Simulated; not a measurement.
The system is BiS.

```xyz
2
Lattice="4.0029 0.0000 0.0000 0.0000 4.0029 0.0000 0.0000 0.0000 4.0029" Properties=species:S:1:pos:R:3 pbc="T T T"
Bi    2.0015    2.0015    2.0015
S     0.0000    0.0000    0.0000
```

The cell was built by a generator and needn't be a form met in nature.

| Item | Value |
| --- | --- |
| Program | unnamed code |
| Task | relaxation of cell and atoms |
| Functional | BLYP |
| Dispersion | D3(BJ) |
| Potentials or basis | built-in PAW |
| Cutoff | 420 eV (not typed: the program's choice for these potentials) |
| k mesh | 7 × 7 × 7 |
| Occupations | fermi-dirac, width 0.05 eV |
| Spin | no spin polarisation |

At the start: volume 32.07 Å³/atom.

Problem. Where does the relaxation end?

Solution. It ends after 6 steps and the volume is 22.84 Å³/atom (-28.8 %); space group Pm-3m (No. 221, to 0.05 Å).

The path:
```
step  energy change (eV)  largest force (eV/Å)  volume (Å³)
   1              0.0000                0.0000        64.14
   2             -0.5912                0.0000        55.21
   3             -0.9077                0.0000        47.15
   4             -0.9167                0.0000        45.14
   5             -0.9181                0.0000        45.68
   6             -0.9158                0.0000        45.68
```

Final structure:
```xyz
2
Lattice="3.5748 0.0000 0.0000 0.0000 3.5748 0.0000 0.0000 0.0000 3.5748" Properties=species:S:1:pos:R:3 pbc="T T T"
Bi    1.7874    1.7874    1.7874
S     0.0000    0.0000    0.0000
```

Caveat: the volume moved by over 15 %; the plane-wave basis is chosen anew once the cell has moved, so the energies of steps on either side of that aren't comparable; pairwise dispersion overbinds metals, which lowers pressure and volume; the PAW data sets come from PBE, with cores solved anew for the run's functional, which leaves a small shift of forces and pressure.

The BLYP+D3(BJ) cell relaxation behind this (2 atoms in its input) took 3.1 s of wall time on 2 threads of Intel Xeon 6975P-C (Granite Rapids), with a peak memory of 0.39 GiB. The command was `dft run input.yaml --threads 2 --pin off --max-ram 5632MiB --backend cpu --events-out ev --progress --plain --runs-dir out`. The host was shared, so the time is rough. The program was a development build.
